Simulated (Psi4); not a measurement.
# U-r2SCAN/def2-SVPD (core potential, sweep point 2) run of SnH2F (SMILES [F][SnH2])

What is the vertical doublet–quartet gap of SnH2F at U-r2SCAN/def2-SVPD (core potential, sweep point 2)? Input form: a Python script.

The results are computed with Psi4 1.11.

**1. The structure to begin with**

SnH2F: 4 atoms, total charge 0, spin state doublet. As SMILES, `[F][SnH2]`. Geometry: relaxed at PBE0-D4/def2-TZVP.

Bond lengths: F1–Sn2 1.932 Å, Sn2–H3 1.726 Å, Sn2–H4 1.726 Å. Angles: F1–Sn2–H3 103.3°, F1–Sn2–H4 103.3°, H3–Sn2–H4 113.3°.

**2. A single-point energy at U-r2SCAN/def2-SVPD (core potential, sweep point 2)**

File job.py:

```python
import psi4

psi4.set_memory('1600 MB')
psi4.set_num_threads(1)
psi4.set_output_file('psi4.out', False)

molecule = psi4.geometry("""
0 2
F     -1.552600    -0.190000     0.640700
Sn     0.028300    -0.242200    -0.468300
H      1.184100    -1.054400     0.524100
H      0.395700     1.426200    -0.716700
symmetry c1
""")

psi4.set_options(dict(reference='uks', puream=True, scf_type='pk', dft_radial_points=99, dft_spherical_points=590, maxiter=150))

energy_value = psi4.energy('r2scan/def2-SVPD')
print('E =', round(energy_value, 9))
```

On the command line:

```bash
python job.py
```

psi4.out:

```text
[...]
    !!!  WARNING: ECP capability is in beta. Please check occupations closely.  !!!
[...]
  Running in c1 symmetry.
[...]
  Nuclear repulsion =   71.224961374238049
[...]
  Multiplicity = 2
[...]
  Nalpha       = 17
  Nbeta        = 16
[...]
    Number of basis functions: 71
[...]
   @UKS iter   1:  -315.09934128913955   -1.07708e+00   8.77682e-03 DIIS/ADIIS
[...]
   @UKS iter   9:  -315.28303345204705   -1.26587e-08   4.10773e-07 DIIS
[...]
   @S^2 Observed:                7.532525568E-01
[...]
    Orbital Energies [Eh]
    ---------------------
    Alpha Occupied:
       1A    -24.454593     2A     -5.072151     3A     -3.413213
       4A     -3.411878     5A     -3.407880     6A     -1.081771
       7A     -0.999681     8A     -0.999447     9A     -0.996258
      10A     -0.995689    11A     -0.977741    12A     -0.496183
      13A     -0.367708    14A     -0.357747    15A     -0.345606
      16A     -0.311223    17A     -0.221665
    Alpha Virtual:
      18A     -0.051115    19A     -0.013155    20A      0.007083
      21A      0.044466    22A      0.095045    23A      0.097662
      24A      0.105010    25A      0.137170    26A      0.159752
[...]
  @UKS Final Energy:  -315.28303345204705
   => Energetics <=
    Nuclear Repulsion Energy =             71.2249613742380490
    One-Electron Energy =                -658.9317693941795824
    Two-Electron Energy =                 301.7033345187130067
    DFT Exchange-Correlation Energy =     -29.2795599508185553
    Empirical Dispersion Energy =           0.0000000000000000
    VV10 Nonlocal Energy =                  0.0000000000000000
    Total Energy =                       -315.2830334520470501
[...]
 Multipole Moments:
 ------------------------------------------------------------------------------------
     Multipole            Electronic (a.u.)      Nuclear  (a.u.)        Total (a.u.)
 ------------------------------------------------------------------------------------
 L = 1.  Multiply by 2.5417464519 to convert [e a0] to [Debye]
 Dipole X            :         12.2205477          -11.3966557            0.8238920
 Dipole Y            :         -1.7603180            1.6850364           -0.0752815
 Dipole Z            :        -11.2857910           10.6115281           -0.6742629
 Magnitude           :                                                    1.0672843
[...]
```

The script printed:

```text
E = -315.283033452
```

It took 24 s on 1 thread of Intel Xeon 6975P-C (Granite Rapids), shared host; peak memory 0.8 GiB.

**3. The quartet at the same level**

File run.py:

```python
import psi4

psi4.set_memory(1600000000)
psi4.set_num_threads(1)
psi4.core.set_output_file('run.log', False)

mol = psi4.geometry("""
0 4
F     -1.552600    -0.190000     0.640700
Sn     0.028300    -0.242200    -0.468300
H      1.184100    -1.054400     0.524100
H      0.395700     1.426200    -0.716700
units angstrom
symmetry c1
""")

psi4.set_options({
    'basis': 'def2-SVPD',
    'reference': 'uks',
    'puream': True,
    'scf_type': 'pk',
    'dft_radial_points': 99,
    'dft_spherical_points': 590,
    'maxiter': 150,
})

e_tot = psi4.energy("r2scan")
print(f'total energy {e_tot:.8f} hartree = {e_tot * 27.211386:.5f} eV')
```

On the command line:

```bash
python run.py
```

run.log:

```text
[...]
    !!!  WARNING: ECP capability is in beta. Please check occupations closely.  !!!
[...]
  Running in c1 symmetry.
[...]
  Nuclear repulsion =   71.224961374238049
[...]
  Multiplicity = 4
[...]
  Nalpha       = 18
  Nbeta        = 15
[...]
    Number of basis functions: 71
[...]
   @UKS iter   1:  -314.81538560142604   -7.93125e-01   9.57612e-03 ADIIS/DIIS
[...]
   @UKS iter  13:  -315.05702206131826   -3.31148e-08   8.03565e-07 DIIS
[...]
   @S^2 Observed:                3.763377257E+00
[...]
    Orbital Energies [Eh]
    ---------------------
    Alpha Occupied:
       1A    -24.494442     2A     -5.084678     3A     -3.427325
       4A     -3.425023     5A     -3.418183     6A     -1.115949
       7A     -1.019990     8A     -1.016068     9A     -1.009548
      10A     -1.007010    11A     -0.992562    12A     -0.543019
      13A     -0.424489    14A     -0.409004    15A     -0.380061
      16A     -0.376588    17A     -0.248566    18A     -0.092648
    Alpha Virtual:
      19A     -0.053859    20A     -0.025900    21A      0.012206
      22A      0.057019    23A      0.066244    24A      0.078944
      25A      0.101773    26A      0.126029    27A      0.140341
[...]
  @UKS Final Energy:  -315.05702206131826
   => Energetics <=
    Nuclear Repulsion Energy =             71.2249613742380490
    One-Electron Energy =                -658.0852403226715523
    Two-Electron Energy =                 301.0082153386661048
    DFT Exchange-Correlation Energy =     -29.2049584515508869
    Empirical Dispersion Energy =           0.0000000000000000
    VV10 Nonlocal Energy =                  0.0000000000000000
    Total Energy =                       -315.0570220613182642
[...]
 Multipole Moments:
 ------------------------------------------------------------------------------------
     Multipole            Electronic (a.u.)      Nuclear  (a.u.)        Total (a.u.)
 ------------------------------------------------------------------------------------
 L = 1.  Multiply by 2.5417464519 to convert [e a0] to [Debye]
 Dipole X            :         11.8899651          -11.3966557            0.4933094
 Dipole Y            :         -1.5629783            1.6850364            0.1220582
 Dipole Z            :        -10.6808302           10.6115281           -0.0693021
 Magnitude           :                                                    0.5128891
[...]
```

Standard output:

```text
total energy -315.05702206 hartree = -8573.13824 eV
```

It took 33 s on 1 thread of Intel Xeon 6975P-C (Granite Rapids), shared host; peak memory 0.8 GiB.

**4. What came out**

At U-r2SCAN/def2-SVPD (core potential, sweep point 2):

| quantity | value |
| --- | --- |
| doublet: total energy | -315.28303 Eh |
| doublet: dipole moment | 2.71 D |
| doublet: HOMO energy (highest over α and β) | -6.03 eV |
| doublet: LUMO energy (lowest over α and β) | -4.17 eV |
| doublet: ⟨S²⟩ | 0.753 |
| quartet: total energy | -315.05702 Eh |
| quartet: dipole moment | 1.30 D |
| quartet: HOMO energy (highest over α and β) | -2.52 eV |
| quartet: ⟨S²⟩ | 3.763 |
| vertical energy of the quartet above the doublet | 6.150 eV |

What this shows: At this shape the quartet lies 6.15 eV (593 kJ/mol) above the doublet.
